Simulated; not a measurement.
This script makes the interaction energy of a dimer with the counterpoise correction of ClH2ISi, SMILES Cl[SiH2]I with the program through its Python package.

The script, `dimer_clh2isi.py`:
```python
"""Interaction energy of two ClH2ISi molecules, with the counterpoise correction."""

import dft

BASIS = "def2-SVPD"
METHOD = "MP2"

FIRST = [
    ("Cl", (-1.6721, 0.4328, -0.9039)),
    ("Si", (-0.0368, 0.0843, 0.1734)),
    ("I", (1.4809, -1.2474, -1.1767)),
    ("H", (-0.3633, -0.6488, 1.3889)),
    ("H", (0.5912, 1.3789, 0.5184)),
]
SECOND = [
    ("Cl", (1.5652, 3.0817, -0.6594)),
    ("Si", (0.7828, 4.7661, -1.3713)),
    ("I", (2.6019, 6.1471, -2.1982)),
    ("H", (0.071, 5.4893, -0.3264)),
    ("H", (-0.1446, 4.4315, -2.4747)),
]

def energy(atoms, ghosts=()):
    molecule = dft.Crystal.molecule()
    for symbol, xyz in atoms:
        molecule = molecule.atom(symbol, xyz)
    calc = (
        molecule.calculation()
        .basis(gaussian=BASIS)
        .correlation(METHOD)
    )
    deck = calc.input()
    if ghosts:
        deck = deck.set(dft.key.basis.gaussian.ghost_atoms, [{"symbol": s, "position_ang": list(xyz)} for s, xyz in ghosts])
    return dft.Session.from_dict(deck).plan().execute().report["free_energy_ev"]


def main() -> None:
    # ghost atoms carry the functions of the partner
    both = energy(FIRST + SECOND)
    alone = energy(FIRST) + energy(SECOND)
    ghosted = energy(FIRST, SECOND) + energy(SECOND, FIRST)
    print(f"dimer {both:.6f} eV")
    print(f"interaction, uncorrected   {96.485332 * (both - alone):8.3f} kJ/mol")
    print(f"interaction, counterpoise  {96.485332 * (both - ghosted):8.3f} kJ/mol")
    print(f"basis-set superposition    {96.485332 * (alone - ghosted):8.3f} kJ/mol")


if __name__ == "__main__":
    main()
```

How large is the interaction at this pose, and how much of it is basis-set superposition?

Uncorrected it is 3.188 kJ/mol, with the counterpoise correction 16.895 kJ/mol; the difference, 13.707 kJ/mol, is the superposition error. In this basis both values are repulsive.

What the script printed:

```console
$ python dimer_clh2isi.py
dimer -56952.209402 eV
interaction, uncorrected      3.188 kJ/mol
interaction, counterpoise    16.895 kJ/mol
basis-set superposition      13.707 kJ/mol
```

Reading the output:
- Total energies depend on the basis set; only differences at equal settings carry meaning.
- The dimer is a generated trial pose of unrelaxed monomers, not a minimum, so the figure is no binding energy, and the basis set is small.
- def2 sets replace the cores of elements past krypton by effective core potentials.
- Finished in 79 s on 1 thread of Intel(R) Xeon(R) Platinum 8259CL CPU @ 2.50GHz (Skylake/Cascade Lake), with other jobs on the host, peak memory 0.75 GiB.
